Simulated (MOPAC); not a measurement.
# InHF2 (SMILES [F][InH][F]), step by step

We compute energy and gradient (PM6-D3H4X), then energy and gradient (PM6-D3H4X), then energy and gradient (PM6-D3H4X), then energy and forces (PM6-D3H4X), then energy and forces (PM6-D3H4X), then energy and forces (PM6-D3H4X), then energy and gradient (PM6-D3H4X) of InHF2. The setting varied is the field. 

Program for the calculation: MOPAC 23.2.5.

## (1) Starting point

InHF2: 4 atoms, total charge 0, spin state singlet. As SMILES, `[F][InH][F]`. The shape is that of a PBE0-D4/def2-TZVP optimisation.

Bond lengths: F1–In2 1.935 Å, In2–F3 1.935 Å, In2–H4 1.681 Å. Angles: F1–In2–F3 106.8°, F1–In2–H4 126.6°, F3–In2–H4 126.6°.

## (2) Energy and gradient at PM6-D3H4X (electric field (-1, 0, 0) V/angstrom) (run 1)

Contents of job.mop:

```
GRADIENTS DISP 1SCF FIELD=(-1,0,0) PM6-D3H4X AUX(PRECISION=9) THREADS=1
F2HIn

F     -1.694300 1    -0.668800 1     0.241700 1
In     0.043800 1     0.113800 1    -0.088400 1
F      1.340800 1    -1.004700 1     0.811200 1
H      0.365400 1     1.499400 1    -0.984800 1
```

Launch:

```console
$ mopac job.mop
```

job.out:

```text
MOPAC v23.2.5
PM6-D3H4X CALCULATION RESULTS

 *  PM6-D3H4   - CORRECT DISPERSION AND HYDROGEN BOND TERMS USING THE D3H4 METHOD
 *  FIELD      - AN EXTERNAL ELECTRIC FIELD IS TO BE USED
 *  1SCF       - DO 1 SCF AND THEN STOP
 *  THREADS=1  - MULTI-THREADING NOT USED
 *  AUX        - OUTPUT AUXILIARY INFORMATION
 *  GRADIENTS  - ALL GRADIENTS TO BE PRINTED
 *  DISP       - PRINT DISPERSION AND HYDROGEN BOND ENERGIES
GRADIENTS DISP 1SCF FIELD=(-1,0,0) PM6-D3H4X AUX(PRECISION=9) THREADS=1
 F2HIn

   ATOM   CHEMICAL          X               Y               Z
  NUMBER   SYMBOL      (ANGSTROMS)     (ANGSTROMS)     (ANGSTROMS)

     1       F         -1.69430000  *  -0.66880000  *   0.24170000  *
     2      In          0.04380000  *   0.11380000  *  -0.08840000  *
     3       F          1.34080000  *  -1.00470000  *   0.81120000  *
     4       H          0.36540000  *   1.49940000  *  -0.98480000  *

          CARTESIAN COORDINATES

    NO.       ATOM           X           Y           Z

     1         F         -1.6943     -0.6688      0.2417
     2        In          0.0438      0.1138     -0.0884
     3         F          1.3408     -1.0047      0.8112
     4         H          0.3654      1.4994     -0.9848

           Empirical Formula: H F2 In  =     4 atoms

      MOLECULAR POINT GROUP   :   C2v

      RHF CALCULATION, NO. OF DOUBLY OCCUPIED LEVELS = 9

          THE ELECTRIC FIELD IS  -1.00000   0.00000   0.00000 VOLTS/ANGSTROM

 -------------------------------------------------------------------------------
 GRADIENTS DISP 1SCF FIELD=(-1,0,0) PM6-D3H4X AUX(PRECISION=9) THREADS=1
 F2HIn

     1SCF WAS SPECIFIED, SO BFGS WAS NOT USED
     SCF FIELD WAS ACHIEVED

                              PM6-D3H4X CALCULATION

          FINAL HEAT OF FORMATION =        -97.67767 KCAL/MOL =    -408.68337 KJ/MOL

          TOTAL ENERGY            =     -23309.83002 KCAL/MOL = ELECTRONIC ENERGY + CORE-CORE REPULSION
          ENERGY OF ATOMS         =      23212.31740 KCAL/MOL
                              SUM =        -97.51262 KCAL/MOL
          DISPERSION ENERGY       =         -0.16505 KCAL/MOL
                              SUM =        -97.67767 KCAL/MOL = FINAL HEAT OF FORMATION

          TOTAL ENERGY            =      -1010.80990 EV
          ELECTRONIC ENERGY       =      -1574.20420 EV
          CORE-CORE REPULSION     =        563.39430 EV
          COSMO AREA              =         90.54 SQUARE ANGSTROMS
          COSMO VOLUME            =         72.79 CUBIC ANGSTROMS

          GRADIENT NORM           =        161.51902          =       80.75951 PER ATOM
          IONIZATION POTENTIAL    =         13.433769 EV
          HOMO LUMO ENERGIES (EV) =        -13.434 -0.216
          NO. OF FILLED LEVELS    =          9
          MOLECULAR WEIGHT        =        153.8247         POINT GROUP:  C2v

          MOLECULAR DIMENSIONS (Angstroms)

            Atom       Atom       Distance
            H     4    F     1     3.23230
            F     3    H     4     2.72416
           In     2    F     1     0.00005

          SCF CALCULATIONS        =          1

          WALL-CLOCK TIME         =      0.016 SECONDS
          COMPUTATION TIME        =      0.014 SECONDS

          LARGEST ATOMIC GRADIENTS

          Atom     Label                     Cartesian Gradients           Cartesian Coordinates       |Gradient|
                                           X          Y          Z        X          Y          Z

             4       H                 -20.195   -102.785     66.625    0.36540    1.49940   -0.98480    124.143
             2      In                  -9.820     77.152    -50.397    0.04380    0.11380   -0.08840     92.675
             1       F                  38.903     10.932     -4.349   -1.69430   -0.66880    0.24170     40.643
             3       F                  -8.888     14.701    -11.880    1.34080   -1.00470    0.81120     20.887

       FINAL  POINT  AND  DERIVATIVES

   PARAMETER     ATOM    TYPE            VALUE        GRADIENT
      1          1  F    CARTESIAN X    -1.694300     38.903337  KCAL/ANGSTROM
      2          1  F    CARTESIAN Y    -0.668800     10.931788  KCAL/ANGSTROM
      3          1  F    CARTESIAN Z     0.241700     -4.348624  KCAL/ANGSTROM
      4          2 In    CARTESIAN X     0.043800     -9.819573  KCAL/ANGSTROM
      5          2 In    CARTESIAN Y     0.113800     77.151919  KCAL/ANGSTROM
      6          2 In    CARTESIAN Z    -0.088400    -50.397157  KCAL/ANGSTROM
      7          3  F    CARTESIAN X     1.340800     -8.888321  KCAL/ANGSTROM
      8          3  F    CARTESIAN Y    -1.004700     14.701219  KCAL/ANGSTROM
      9          3  F    CARTESIAN Z     0.811200    -11.879606  KCAL/ANGSTROM
     10          4  H    CARTESIAN X     0.365400    -20.195443  KCAL/ANGSTROM
     11          4  H    CARTESIAN Y     1.499400   -102.784926  KCAL/ANGSTROM
     12          4  H    CARTESIAN Z    -0.984800     66.625387  KCAL/ANGSTROM

   ATOM   CHEMICAL          X               Y               Z
  NUMBER   SYMBOL      (ANGSTROMS)     (ANGSTROMS)     (ANGSTROMS)

     1       F         -1.69430000  *  -0.66880000  *   0.24170000  *
     2      In          0.04380000  *   0.11380000  *  -0.08840000  *
     3       F          1.34080000  *  -1.00470000  *   0.81120000  *
     4       H          0.36540000  *   1.49940000  *  -0.98480000  *

                             CARTESIAN COORDINATES

   1    F       -1.694300000    -0.668800000     0.241700000
   2   In        0.043800000     0.113800000    -0.088400000
   3    F        1.340800000    -1.004700000     0.811200000
   4    H        0.365400000     1.499400000    -0.984800000

           Empirical Formula: H F2 In  =     4 atoms

      MOLECULAR POINT GROUP   :   C2v

                  EIGENVALUES
 -39.21828 -39.00301 -16.16679 -15.94819 -15.74660 -14.88985 -14.56425 -13.70371
 -13.43377  -0.21573   0.50495   1.76307   2.77103

              NET ATOMIC CHARGES AND DIPOLE CONTRIBUTIONS

  ATOM NO.   TYPE          CHARGE      No. of ELECS.   s-Pop       p-Pop
    1          F          -0.544670        7.5447     1.97198     5.57269
    2         In           0.679979        2.3200     1.02754     1.29248
    3          F          -0.288259        7.2883     1.97716     5.31110
    4          H           0.152951        0.8470     0.84705
 DIPOLE           X         Y         Z       TOTAL
 POINT-CHG.     2.988     4.614    -2.768     6.154
 HYBRID        -0.578    -1.389     0.810     1.708
 SUM            2.410     3.225    -1.958     4.477

          ATOMIC ORBITAL ELECTRON POPULATIONS

     Atom    s        px        py        pz
    1  F   1.97198   1.67254   1.92569   1.97446
    2 In   1.02754   0.39764   0.59844   0.29640
    3  F   1.97716   1.68306   1.78057   1.84747
    4  H   0.84705

 *                    *
 * JOB ENDED NORMALLY *
 *                    *

 TOTAL JOB TIME:             0.02 SECONDS

 == MOPAC DONE ==
```

Wall time 0.04 s (1 thread of Arm Neoverse N1, shared host).

## (3) Energy and gradient at PM6-D3H4X (electric field (-0.5, 0, 0) V/angstrom) (run 2)

Contents of mol.mop:

```
FIELD=(-0.5,0,0) GRADIENTS DISP 1SCF PM6-D3H4X AUX(PRECISION=6) T=10M THREADS=1
gradient of F2HIn

F -1.694300 1 -0.668800 1 0.241700 1
In 0.043800 1 0.113800 1 -0.088400 1
F 1.340800 1 -1.004700 1 0.811200 1
H 0.365400 1 1.499400 1 -0.984800 1
```

Launch:

```console
$ mopac mol.mop
```

mol.out:

```text
MOPAC v23.2.5
PM6-D3H4X CALCULATION RESULTS

 *  PM6-D3H4   - CORRECT DISPERSION AND HYDROGEN BOND TERMS USING THE D3H4 METHOD
 *  FIELD      - AN EXTERNAL ELECTRIC FIELD IS TO BE USED
 *  1SCF       - DO 1 SCF AND THEN STOP
 *  THREADS=1  - MULTI-THREADING NOT USED
 *  AUX        - OUTPUT AUXILIARY INFORMATION
 *  GRADIENTS  - ALL GRADIENTS TO BE PRINTED
 *  DISP       - PRINT DISPERSION AND HYDROGEN BOND ENERGIES
FIELD=(-0.5,0,0) GRADIENTS DISP 1SCF PM6-D3H4X AUX(PRECISION=6) T=10M THREADS=1
 gradient of F2HIn

   ATOM   CHEMICAL          X               Y               Z
  NUMBER   SYMBOL      (ANGSTROMS)     (ANGSTROMS)     (ANGSTROMS)

     1       F         -1.69430000  *  -0.66880000  *   0.24170000  *
     2      In          0.04380000  *   0.11380000  *  -0.08840000  *
     3       F          1.34080000  *  -1.00470000  *   0.81120000  *
     4       H          0.36540000  *   1.49940000  *  -0.98480000  *

          CARTESIAN COORDINATES

    NO.       ATOM           X           Y           Z

     1         F         -1.6943     -0.6688      0.2417
     2        In          0.0438      0.1138     -0.0884
     3         F          1.3408     -1.0047      0.8112
     4         H          0.3654      1.4994     -0.9848

           Empirical Formula: H F2 In  =     4 atoms

      MOLECULAR POINT GROUP   :   C2v

      RHF CALCULATION, NO. OF DOUBLY OCCUPIED LEVELS = 9

          THE ELECTRIC FIELD IS  -0.50000   0.00000   0.00000 VOLTS/ANGSTROM

 -------------------------------------------------------------------------------
 FIELD=(-0.5,0,0) GRADIENTS DISP 1SCF PM6-D3H4X AUX(PRECISION=6) T=10M THREADS=1
 gradient of F2HIn

     1SCF WAS SPECIFIED, SO BFGS WAS NOT USED
     SCF FIELD WAS ACHIEVED

                              PM6-D3H4X CALCULATION

          FINAL HEAT OF FORMATION =        -92.88346 KCAL/MOL =    -388.62441 KJ/MOL

          TOTAL ENERGY            =     -23305.03581 KCAL/MOL = ELECTRONIC ENERGY + CORE-CORE REPULSION
          ENERGY OF ATOMS         =      23212.31740 KCAL/MOL
                              SUM =        -92.71841 KCAL/MOL
          DISPERSION ENERGY       =         -0.16505 KCAL/MOL
                              SUM =        -92.88346 KCAL/MOL = FINAL HEAT OF FORMATION

          TOTAL ENERGY            =      -1010.60200 EV
          ELECTRONIC ENERGY       =      -1573.00745 EV
          CORE-CORE REPULSION     =        562.40545 EV
          COSMO AREA              =         90.54 SQUARE ANGSTROMS
          COSMO VOLUME            =         72.79 CUBIC ANGSTROMS

          GRADIENT NORM           =        158.70560          =       79.35280 PER ATOM
          IONIZATION POTENTIAL    =         13.588716 EV
          HOMO LUMO ENERGIES (EV) =        -13.589 -0.137
          NO. OF FILLED LEVELS    =          9
          MOLECULAR WEIGHT        =        153.8247         POINT GROUP:  C2v

          MOLECULAR DIMENSIONS (Angstroms)

            Atom       Atom       Distance
            H     4    F     1     3.23230
            F     3    H     4     2.72416
           In     2    F     1     0.00005

          SCF CALCULATIONS        =          1

          WALL-CLOCK TIME         =      0.016 SECONDS
          COMPUTATION TIME        =      0.015 SECONDS

          LARGEST ATOMIC GRADIENTS

          Atom     Label                     Cartesian Gradients           Cartesian Coordinates       |Gradient|
                                           X          Y          Z        X          Y          Z

             4       H                 -21.620   -101.600     65.814    0.36540    1.49940   -0.98480    122.970
             2      In                   4.219     77.726    -50.531    0.04380    0.11380   -0.08840     92.803
             1       F                  29.497      9.892     -3.972   -1.69430   -0.66880    0.24170     31.364
             3       F                 -12.096     13.982    -11.312    1.34080   -1.00470    0.81120     21.674

       FINAL  POINT  AND  DERIVATIVES

   PARAMETER     ATOM    TYPE            VALUE        GRADIENT
      1          1  F    CARTESIAN X    -1.694300     29.497140  KCAL/ANGSTROM
      2          1  F    CARTESIAN Y    -0.668800      9.891954  KCAL/ANGSTROM
      3          1  F    CARTESIAN Z     0.241700     -3.971546  KCAL/ANGSTROM
      4          2 In    CARTESIAN X     0.043800      4.219304  KCAL/ANGSTROM
      5          2 In    CARTESIAN Y     0.113800     77.725778  KCAL/ANGSTROM
      6          2 In    CARTESIAN Z    -0.088400    -50.530751  KCAL/ANGSTROM
      7          3  F    CARTESIAN X     1.340800    -12.096113  KCAL/ANGSTROM
      8          3  F    CARTESIAN Y    -1.004700     13.982231  KCAL/ANGSTROM
      9          3  F    CARTESIAN Z     0.811200    -11.312086  KCAL/ANGSTROM
     10          4  H    CARTESIAN X     0.365400    -21.620331  KCAL/ANGSTROM
     11          4  H    CARTESIAN Y     1.499400   -101.599963  KCAL/ANGSTROM
     12          4  H    CARTESIAN Z    -0.984800     65.814383  KCAL/ANGSTROM

   ATOM   CHEMICAL          X               Y               Z
  NUMBER   SYMBOL      (ANGSTROMS)     (ANGSTROMS)     (ANGSTROMS)

     1       F         -1.69430000  *  -0.66880000  *   0.24170000  *
     2      In          0.04380000  *   0.11380000  *  -0.08840000  *
     3       F          1.34080000  *  -1.00470000  *   0.81120000  *
     4       H          0.36540000  *   1.49940000  *  -0.98480000  *

                             CARTESIAN COORDINATES

   1    F       -1.694300000    -0.668800000     0.241700000
   2   In        0.043800000     0.113800000    -0.088400000
   3    F        1.340800000    -1.004700000     0.811200000
   4    H        0.365400000     1.499400000    -0.984800000

           Empirical Formula: H F2 In  =     4 atoms

      MOLECULAR POINT GROUP   :   C2v

                  EIGENVALUES
 -39.16176 -38.95196 -15.87217 -15.65479 -15.40683 -15.08522 -14.78714 -13.79307
 -13.58872  -0.13732   0.45333   1.62386   2.65304

              NET ATOMIC CHARGES AND DIPOLE CONTRIBUTIONS

  ATOM NO.   TYPE          CHARGE      No. of ELECS.   s-Pop       p-Pop
    1          F          -0.480889        7.4809     1.97301     5.50788
    2         In           0.691882        2.3081     1.01439     1.29373
    3          F          -0.350883        7.3509     1.97570     5.37518
    4          H           0.139891        0.8601     0.86011
 DIPOLE           X         Y         Z       TOTAL
 POINT-CHG.     2.045     4.624    -2.881     5.819
 HYBRID        -0.461    -1.392     0.856     1.697
 SUM            1.584     3.232    -2.025     4.130

          ATOMIC ORBITAL ELECTRON POPULATIONS

     Atom    s        px        py        pz
    1  F   1.97301   1.62094   1.91537   1.97157
    2 In   1.01439   0.42488   0.58376   0.28509
    3  F   1.97570   1.71781   1.79808   1.85929
    4  H   0.86011

 *                    *
 * JOB ENDED NORMALLY *
 *                    *

 TOTAL JOB TIME:             0.02 SECONDS

 == MOPAC DONE ==
```

Wall time 0.04 s (1 thread of Arm Neoverse N1, shared host).

## (4) Energy and gradient at PM6-D3H4X (electric field (-0.2, 0, 0) V/angstrom) (run 3)

Contents of f2hin.mop:

```
PM6-D3H4X 1SCF GRADIENTS FIELD=(-0.2,0,0) SINGLET DISP AUX(PRECISION=9) THREADS=1
F2HIn charge 0

F     -1.694300 +1    -0.668800 +1     0.241700 +1
In     0.043800 +1     0.113800 +1    -0.088400 +1
F      1.340800 +1    -1.004700 +1     0.811200 +1
H      0.365400 +1     1.499400 +1    -0.984800 +1
```

Launch:

```console
$ mopac f2hin.mop
```

f2hin.out:

```text
MOPAC v23.2.5
PM6-D3H4X CALCULATION RESULTS

 *  PM6-D3H4   - CORRECT DISPERSION AND HYDROGEN BOND TERMS USING THE D3H4 METHOD
 *  SINGLET    - SPIN STATE DEFINED AS A SINGLET
 *  FIELD      - AN EXTERNAL ELECTRIC FIELD IS TO BE USED
 *  1SCF       - DO 1 SCF AND THEN STOP
 *  THREADS=1  - MULTI-THREADING NOT USED
 *  AUX        - OUTPUT AUXILIARY INFORMATION
 *  GRADIENTS  - ALL GRADIENTS TO BE PRINTED
 *  DISP       - PRINT DISPERSION AND HYDROGEN BOND ENERGIES
PM6-D3H4X 1SCF GRADIENTS FIELD=(-0.2,0,0) SINGLET DISP AUX(PRECISION=9) THREADS=1
 F2HIn charge 0

   ATOM   CHEMICAL          X               Y               Z
  NUMBER   SYMBOL      (ANGSTROMS)     (ANGSTROMS)     (ANGSTROMS)

     1       F         -1.69430000  *  -0.66880000  *   0.24170000  *
     2      In          0.04380000  *   0.11380000  *  -0.08840000  *
     3       F          1.34080000  *  -1.00470000  *   0.81120000  *
     4       H          0.36540000  *   1.49940000  *  -0.98480000  *

          CARTESIAN COORDINATES

    NO.       ATOM           X           Y           Z

     1         F         -1.6943     -0.6688      0.2417
     2        In          0.0438      0.1138     -0.0884
     3         F          1.3408     -1.0047      0.8112
     4         H          0.3654      1.4994     -0.9848

           Empirical Formula: H F2 In  =     4 atoms

      MOLECULAR POINT GROUP   :   C2v

 SINGLET STATE CALCULATION

      RHF CALCULATION, NO. OF DOUBLY OCCUPIED LEVELS = 9

          THE ELECTRIC FIELD IS  -0.20000   0.00000   0.00000 VOLTS/ANGSTROM

 -------------------------------------------------------------------------------
 PM6-D3H4X 1SCF GRADIENTS FIELD=(-0.2,0,0) SINGLET DISP AUX(PRECISION=9) THREADS=1
 F2HIn charge 0

     1SCF WAS SPECIFIED, SO BFGS WAS NOT USED
     SCF FIELD WAS ACHIEVED

                              PM6-D3H4X CALCULATION

          FINAL HEAT OF FORMATION =        -90.96197 KCAL/MOL =    -380.58488 KJ/MOL

          TOTAL ENERGY            =     -23303.11432 KCAL/MOL = ELECTRONIC ENERGY + CORE-CORE REPULSION
          ENERGY OF ATOMS         =      23212.31740 KCAL/MOL
                              SUM =        -90.79692 KCAL/MOL
          DISPERSION ENERGY       =         -0.16505 KCAL/MOL
                              SUM =        -90.96197 KCAL/MOL = FINAL HEAT OF FORMATION

          TOTAL ENERGY            =      -1010.51868 EV
          ELECTRONIC ENERGY       =      -1572.33082 EV
          CORE-CORE REPULSION     =        561.81214 EV
          COSMO AREA              =         90.54 SQUARE ANGSTROMS
          COSMO VOLUME            =         72.79 CUBIC ANGSTROMS

          GRADIENT NORM           =        158.06976          =       79.03488 PER ATOM
          IONIZATION POTENTIAL    =         13.640181 EV
          HOMO LUMO ENERGIES (EV) =        -13.640 -0.100
          NO. OF FILLED LEVELS    =          9
          MOLECULAR WEIGHT        =        153.8247         POINT GROUP:  C2v

          MOLECULAR DIMENSIONS (Angstroms)

            Atom       Atom       Distance
            H     4    F     1     3.23230
            F     3    H     4     2.72416
           In     2    F     1     0.00005

          SCF CALCULATIONS        =          1

          WALL-CLOCK TIME         =      0.016 SECONDS
          COMPUTATION TIME        =      0.014 SECONDS

          LARGEST ATOMIC GRADIENTS

          Atom     Label                     Cartesian Gradients           Cartesian Coordinates       |Gradient|
                                           X          Y          Z        X          Y          Z

             4       H                 -22.635   -101.001     65.399    0.36540    1.49940   -0.98480    122.436
             2      In                  12.520     77.673    -50.376    0.04380    0.11380   -0.08840     93.422
             1       F                  25.003      9.528     -3.834   -1.69430   -0.66880    0.24170     27.030
             3       F                 -14.887     13.800    -11.189    1.34080   -1.00470    0.81120     23.179

       FINAL  POINT  AND  DERIVATIVES

   PARAMETER     ATOM    TYPE            VALUE        GRADIENT
      1          1  F    CARTESIAN X    -1.694300     25.002733  KCAL/ANGSTROM
      2          1  F    CARTESIAN Y    -0.668800      9.527544  KCAL/ANGSTROM
      3          1  F    CARTESIAN Z     0.241700     -3.833851  KCAL/ANGSTROM
      4          2 In    CARTESIAN X     0.043800     12.519683  KCAL/ANGSTROM
      5          2 In    CARTESIAN Y     0.113800     77.673439  KCAL/ANGSTROM
      6          2 In    CARTESIAN Z    -0.088400    -50.376172  KCAL/ANGSTROM
      7          3  F    CARTESIAN X     1.340800    -14.887343  KCAL/ANGSTROM
      8          3  F    CARTESIAN Y    -1.004700     13.800035  KCAL/ANGSTROM
      9          3  F    CARTESIAN Z     0.811200    -11.188510  KCAL/ANGSTROM
     10          4  H    CARTESIAN X     0.365400    -22.635073  KCAL/ANGSTROM
     11          4  H    CARTESIAN Y     1.499400   -101.001018  KCAL/ANGSTROM
     12          4  H    CARTESIAN Z    -0.984800     65.398533  KCAL/ANGSTROM

   ATOM   CHEMICAL          X               Y               Z
  NUMBER   SYMBOL      (ANGSTROMS)     (ANGSTROMS)     (ANGSTROMS)

     1       F         -1.69430000  *  -0.66880000  *   0.24170000  *
     2      In          0.04380000  *   0.11380000  *  -0.08840000  *
     3       F          1.34080000  *  -1.00470000  *   0.81120000  *
     4       H          0.36540000  *   1.49940000  *  -0.98480000  *

                             CARTESIAN COORDINATES

   1    F       -1.694300000    -0.668800000     0.241700000
   2   In        0.043800000     0.113800000    -0.088400000
   3    F        1.340800000    -1.004700000     0.811200000
   4    H        0.365400000     1.499400000    -0.984800000

           Empirical Formula: H F2 In  =     4 atoms

      MOLECULAR POINT GROUP   :   C2v

                  EIGENVALUES
 -39.14111 -38.93238 -15.76653 -15.51972 -15.22891 -15.17275 -14.90158 -13.80942
 -13.64018  -0.09961   0.43680   1.57710   2.59873

              NET ATOMIC CHARGES AND DIPOLE CONTRIBUTIONS

  ATOM NO.   TYPE          CHARGE      No. of ELECS.   s-Pop       p-Pop
    1          F          -0.439499        7.4395     1.97380     5.46570
    2         In           0.694007        2.3060     1.00993     1.29606
    3          F          -0.387167        7.3872     1.97489     5.41227
    4          H           0.132659        0.8673     0.86734
 DIPOLE           X         Y         Z       TOTAL
 POINT-CHG.     1.462     4.615    -2.941     5.664
 HYBRID        -0.377    -1.378     0.874     1.675
 SUM            1.085     3.236    -2.067     3.991

          ATOMIC ORBITAL ELECTRON POPULATIONS

     Atom    s        px        py        pz
    1  F   1.97380   1.58715   1.90879   1.96976
    2 In   1.00993   0.44257   0.57510   0.27839
    3  F   1.97489   1.73733   1.80855   1.86639
    4  H   0.86734

 *                    *
 * JOB ENDED NORMALLY *
 *                    *

 TOTAL JOB TIME:             0.02 SECONDS

 == MOPAC DONE ==
```

Wall time 0.04 s (1 thread of Arm Neoverse N1, shared host).

Runs 4 to 6 aren't shown in full; the table further down has their settings and results.

(Continued in part 2 of 2.)
